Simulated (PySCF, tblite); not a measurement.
**C₆H₄FP₃: geometry, infrared bands and NMR shifts**

Aim: predict the infrared bands and NMR shifts of C₆H₄FP₃ (`C#Cc1pc(C)pc(F)p1`).

The runs use tblite 0.8.0 and PySCF 2.14.0, with density-fitted response routines of our own; the level of theory stands in each step. All values are computed, except where a source is named. Atoms are numbered from 0 throughout.

## Step 1: Starting geometry

14 atoms, charge 0, multiplicity 1; geometry from: force field or distance geometry start.

Bonds of the start (Å): C0–C1 1.20, C1–C2 1.44, C2–P3 1.70, P3–C4 1.72, C4–C5 1.48, C4–P6 1.72, P6–C7 1.75, C7–F8 1.33, C7–P9 1.76, P9–C2 1.74, C0–H10 1.08, C5–H11 1.10, C5–H12 1.13, C5–H13 1.13.

## Step 2: Relaxing the molecule with GFN2-xTB

Job settings and geometry (Å):

```
{"job": {"kind": "relax", "xc": "GFN2-xTB", "basis": "xTB"}, "charge": 0, "multiplicity": 1}
C     -3.488800    -2.133100     0.109000
C     -2.615200    -1.308700     0.063800
C     -1.541500    -0.348700     0.012200
P      0.084700    -0.834900     0.046100
C      1.470100     0.190500    -0.005600
C      2.809100    -0.445100     0.038500
P      1.142000     1.872500    -0.141100
C     -0.484400     2.503200    -0.188400
F     -0.697100     3.814400    -0.289200
P     -1.821200     1.367800    -0.113400
H     -4.273900    -2.869600     0.143600
H      3.611800     0.312700    -0.010700
H      2.869800    -0.897800     1.076800
H      2.934000    -1.223700    -0.763900
```

On the command line:

```sh
> OMP_NUM_THREADS=1 python probes_run.py task.json out
```

This one command runs all jobs of the session in turn.

The log of the run:

```text
step      E/eV     max force
  0    -733.24636    5.525
  1    -734.26613    3.130
  2    -734.39124   12.159
  3    -734.93070    3.177
  4    -735.04164    1.617
  5    -735.14517    0.873
  6    -735.25252    1.599
  7    -735.29358    0.751
  8    -735.31253    0.383
  9    -735.32668    0.514
 10    -735.33699    0.453
 11    -735.34067    0.157
 12    -735.34262    0.118
 13    -735.34494    0.250
 14    -735.34738    0.288
 15    -735.34878    0.157
 16    -735.34923    0.044
 17    -735.34943    0.068
 18    -735.34975    0.106
 19    -735.35026    0.117
 20    -735.35086    0.081
 21    -735.35134    0.061
 22    -735.35164    0.056
 23    -735.35189    0.059
 24    -735.35212    0.048
 25    -735.35228    0.029
 26    -735.35238    0.025
 27    -735.35246    0.032
 28    -735.35260    0.035
 29    -735.35280    0.045
 30    -735.35305    0.040
 31    -735.35326    0.034
 32    -735.35342    0.030
 33    -735.35359    0.039
 34    -735.35380    0.043
 35    -735.35400    0.034
 36    -735.35413    0.025
 37    -735.35420    0.022
 38    -735.35427    0.024
 39    -735.35434    0.020
 40    -735.35438    0.014
 41    -735.35439    0.009
```

Relaxation path: (not every step is listed)

```
step  energy from step 0 (eV)  largest force (eV/Å)
   0                   0.0000                5.5252
   1                  -1.0198                3.1296
   2                  -1.1449               12.1592
   3                  -1.6843                3.1766
   4                  -1.7953                1.6166
   5                  -1.8988                0.8734
   6                  -2.0062                1.5988
   7                  -2.0472                0.7507
   8                  -2.0662                0.3835
  10                  -2.0906                0.4529
  12                  -2.0963                0.1176
  14                  -2.1010                0.2875
  16                  -2.1029                0.0444
  18                  -2.1034                0.1060
  20                  -2.1045                0.0814
  22                  -2.1053                0.0557
  24                  -2.1058                0.0481
  26                  -2.1060                0.0251
  28                  -2.1062                0.0351
  30                  -2.1067                0.0398
  32                  -2.1071                0.0304
  34                  -2.1074                0.0432
  36                  -2.1078                0.0246
  37                  -2.1078                0.0220
  38                  -2.1079                0.0244
  39                  -2.1080                0.0202
  40                  -2.1080                0.0145
  41                  -2.1080                0.0094
```

Close pairs (by a distance rule), those that changed most:

```
  bond  before (Å)  after (Å)  change (Å)
 C2–P3       1.698      1.752      +0.054
C5–H12       1.134      1.091      -0.044
 C7–F8       1.332      1.370      +0.037
C5–H13       1.125      1.090      -0.035
 C1–C2       1.441      1.412      -0.029
 C4–C5       1.483      1.511      +0.028
C0–H10       1.077      1.049      -0.028
 C4–P6       1.719      1.741      +0.022
```

The next job starts from the end point, and lists it.

## Step 3: Vibrational analysis with GFN2-xTB

Job settings and geometry (Å):

```
{"job": {"kind": "ir", "xc": "GFN2-xTB", "basis": "xTB"}, "charge": 0, "multiplicity": 1}
C     -3.433511    -1.994868     0.097420
C     -2.517050    -1.216319     0.051911
C     -1.442279    -0.301576    -0.001113
P      0.116948    -1.096862     0.073243
C      1.328285     0.155133     0.001315
C      2.740874    -0.378353     0.065353
P      1.243430     1.890000    -0.120396
C     -0.463642     2.231421    -0.172118
F     -0.680631     3.579835    -0.274089
P     -1.967105     1.365028    -0.132722
H     -4.232073    -2.673803     0.135549
H      3.466971     0.424817    -0.054881
H      2.925934    -0.865331     1.023594
H      2.913171    -1.119593    -0.715233
```

The log of the run:

```text
mode    cm-1     km/mol
  1     -34.5      0.83
  2      64.1      0.14
  3      79.5      0.63
  4     106.1      0.10
  5     121.2      0.21
  6     238.9      0.32
  7     248.8      1.02
  8     274.3      1.16
  9     281.9      0.38
 10     322.8      2.42
 11     365.7      0.04
 12     389.9      4.11
 13     411.6      0.76
 14     420.9      2.90
 15     448.9      3.07
 16     542.5      0.05
 17     604.5      0.04
 18     626.1      5.08
 19     634.7     17.04
 20     644.9     15.86
 21     840.4      4.76
 22     983.7     11.89
 23    1007.4      3.04
 24    1032.0    178.26
 25    1092.3     13.82
 26    1096.9     10.28
 27    1122.1      4.29
 28    1170.2      6.53
 29    1404.3     10.77
 30    1468.5      7.66
 31    1474.9      4.59
 32    2213.3      2.98
 33    2983.6     12.76
 34    2999.3      9.17
 35    3010.3      8.26
 36    3394.9      8.02
```

The strongest bands and the atoms that carry them (share of the mass-weighted mode):

```
cm⁻¹  km/mol                                  atoms
 635    17.0                      H10 80 %, C0 10 %
 645    15.9             H10 57 %, P3 12 %, P6 10 %
 984    11.9             C2 29 %, H11 20 %, C7 15 %
1032   178.3                       C7 65 %, F8 31 %
1092    13.8                       C7 44 %, C2 37 %
1097    10.3              C2 49 %, C4 19 %, C0 11 %
1404    10.8  H12 30 %, H13 30 %, H11 23 %, C5 16 %
2984    12.8                     H12 65 %, H13 26 %
```

## Step 4: NMR shieldings: PBE0/pcSseg-1

Settings changed since step 3:

```diff
@@ -1,2 +1,2 @@
-{"job": {"kind": "ir", "xc": "GFN2-xTB", "basis": "xTB"}, "charge": 0, "multiplicity": 1}
+{"job": {"kind": "nmr", "xc": "PBE0", "basis": "pcSseg-1"}, "charge": 0, "multiplicity": 1}
 C     -3.433511    -1.994868     0.097420
```

Method: GIAO PBE0/pcSseg-1 NMR shielding, non-relativistic, gas phase.

The log of the run:

```text
coarse grid: 14960 points
cycle   1  E = -1353.8569674970  dE =  1.590e+00  |g| = 5.467e-01  |ddm| = 4.269e+00
cycle   2  E = -1353.7781956534  dE =  7.877e-02  |g| = 8.075e-01  |ddm| = 1.147e+00
cycle   3  E = -1353.9129524504  dE = -1.348e-01  |g| = 1.394e-01  |ddm| = 7.803e-01
cycle   4  E = -1353.9173728031  dE = -4.420e-03  |g| = 7.418e-02  |ddm| = 2.341e-01
cycle   5  E = -1353.9189107949  dE = -1.538e-03  |g| = 1.722e-02  |ddm| = 9.094e-02
cycle   6  E = -1353.9189613810  dE = -5.059e-05  |g| = 8.485e-03  |ddm| = 2.824e-02
cycle   7  E = -1353.9189806557  dE = -1.927e-05  |g| = 2.847e-03  |ddm| = 1.136e-02
cycle   8  E = -1353.9189828820  dE = -2.226e-06  |g| = 6.445e-04  |ddm| = 3.499e-03
final grid: 136120 points
cycle   9  E = -1353.9895919688  dE = -2.589e-05  |g| = 1.056e-02  |ddm| = 5.041e-02
cycle  10  E = -1353.9895468903  dE =  4.508e-05  |g| = 1.698e-02  |ddm| = 2.705e-02
cycle  11  E = -1353.9896219770  dE = -7.509e-05  |g| = 1.628e-03  |ddm| = 1.763e-02
cycle  12  E = -1353.9896226065  dE = -6.295e-07  |g| = 5.558e-04  |ddm| = 2.383e-03
cycle  13  E = -1353.9896226651  dE = -5.857e-08  |g| = 3.018e-04  |ddm| = 6.718e-04
cycle  14  E = -1353.9896226874  dE = -2.229e-08  |g| = 6.017e-05  |ddm| = 3.115e-04
cycle  15  E = -1353.9896226882  dE = -7.867e-10  |g| = 3.518e-05  |ddm| = 1.101e-04
cycle  16  E = -1353.9896226885  dE = -3.738e-10  |g| = 8.666e-06  |ddm| = 5.048e-05
converged SCF energy = -1353.9896226885

GIAO shielding tensors (ppm)
atom      isotropic    diamagn.    paramagn.     s11        s22        s33       span
  0 C       72.686     258.638    -185.953     34.663     49.442    133.952     99.289
  1 C       95.905     246.286    -150.382     -6.561     -4.174    298.449    305.011
  2 C       -5.301     270.407    -275.707   -206.869     27.558    163.409    370.277
  3 P       19.655     968.737    -949.082   -334.713   -100.881    494.558    829.271
  4 C      -32.807     269.367    -302.174   -239.365    -30.813    171.758    411.123
  5 C      155.513     244.614     -89.101    140.709    144.340    181.490     40.781
  6 P      105.261     967.604    -862.343   -158.159    -21.644    495.585    653.744
  7 C      -68.528     263.064    -331.592   -260.664     -1.919     57.000    317.664
  8 F      215.943     473.235    -257.292    120.770    141.611    385.447    264.677
  9 P       84.010     965.182    -881.172   -247.748    -37.522    537.301    785.048
 10 H       26.819      33.848      -7.029     23.974     25.041     31.441      7.468
 11 H       28.466      28.359       0.107     23.643     28.713     33.041      9.398
 12 H       28.136      27.773       0.363     23.508     26.890     34.010     10.501
 13 H       28.082      27.962       0.120     23.182     27.324     33.740     10.558
```

Run time: 36 s. Hardware: 1 thread of Arm Neoverse V2, shared host; peak memory 0.95 GiB.

Shifts follow as δ = σ(reference) − σ, with reference shieldings (ppm) from runs at the same level and on the same kind of geometry: 1H TMS 31.72, 13C TMS 186.9, 19F CFCl3 170.9, 31P H3PO4 318.4. The references are single molecules in the gas phase. Atoms listed in one row are averaged.

```
        atoms                                      environment  σ (ppm)  δ (ppm)  δ scaled to CDCl3
           C7                 aromatic carbon bearing fluorine    -68.5    255.5              247.4
           C4                      substituted aromatic carbon    -32.8    219.7              212.5
           C2                      substituted aromatic carbon     -5.3    192.2              185.7
           C0                           terminal alkyne carbon     72.7    114.2              109.6
           C1                                    alkyne carbon     95.9     91.0               86.9
           C5                methyl carbon on an aromatic ring    155.5     31.4               28.7
          H10             hydrogen on a terminal alkyne carbon    26.82     4.90               4.72
H11, H12, H13  hydrogen on a methyl carbon on an aromatic ring    28.23     3.49               3.39
           P3   phosphorus bonded to 2 C, in a 6-membered ring     19.7    298.7                  –
           P9   phosphorus bonded to 2 C, in a 6-membered ring     84.0    234.4                  –
           P6   phosphorus bonded to 2 C, in a 6-membered ring    105.3    213.1                  –
           F8                                    aryl fluorine    215.9    -45.0                  –
```

The scaled column applies a straight-line fit of computed shieldings to shifts measured in CDCl3, and one for carbons that bear F (root-mean-square error 0.16 ppm for H, 1.9 ppm for C).

Charges from the same density, by scheme (e):

```
atoms  Mulliken    IAO  Hirshfeld  ESP fit
   C0     -0.34  -0.21      -0.09    -0.49
   C1      0.44  -0.03      -0.06     0.18
   C2     -0.81  -0.45      -0.11     0.05
   P3      0.59   0.43       0.12    -0.18
   C4     -0.78  -0.43      -0.10     0.28
   C5     -0.18  -0.42      -0.12    -0.48
   P6      0.52   0.41       0.11    -0.17
   C7     -0.20  -0.17      -0.03     0.25
   F8     -0.28  -0.26      -0.09    -0.14
   P9      0.56   0.44       0.12    -0.10
```

Mayer bond orders: C0–C1 2.28, C1–C2 1.11, C2–P3 1.25, P3–C4 1.26, C4–C5 1.03, C4–P6 1.28, P6–C7 1.24, C7–F8 0.86, C7–P9 1.27, P9–C2 1.23.

Ring of atoms C2, P3, C4, P6, C7, P9: NICS(0) -7.5, NICS(1) -9.6, NICS(1)zz -21.5 ppm.

## Step 5: Summary of results

| quantity | value |
| --- | --- |
| strongest single infrared mode (GFN2-xTB) | 1032 cm⁻¹, 178 km/mol |
| zero-point energy (GFN2-xTB) | 48.8 kcal/mol |
| 13C shifts against TMS (PBE0/pcSseg-1) | 255.5, 219.7, 192.2, 114.2, 91.0, 31.4 ppm |
| 1H shifts against TMS (PBE0/pcSseg-1) | 4.90, 3.49 ppm |
| 31P shifts against H3PO4 (PBE0/pcSseg-1) | 298.7, 234.4, 213.1 ppm |
| 19F shifts against CFCl3 (PBE0/pcSseg-1) | -45.0 ppm |

Relaxing lowered the energy by 2.108 eV in 41 steps; the bonded pair that moved most is C2–P3, from 1.698 to 1.752 Å. The lowest mode is imaginary (34i cm⁻¹), so the xTB geometry is not a minimum. The strongest single mode, at 1032 cm⁻¹, moves mainly C7. GFN2-xTB is a fitted tight-binding method: band positions and strengths are rough. Its intensities can rank the bands wrongly. At PBE0/pcSseg-1: The largest span, 829 ppm, is at P3, where the paramagnetic term is -949 ppm. NICS(1)zz of -22 ppm above the planar ring from C2 marks a diatropic (aromatic) ring current.
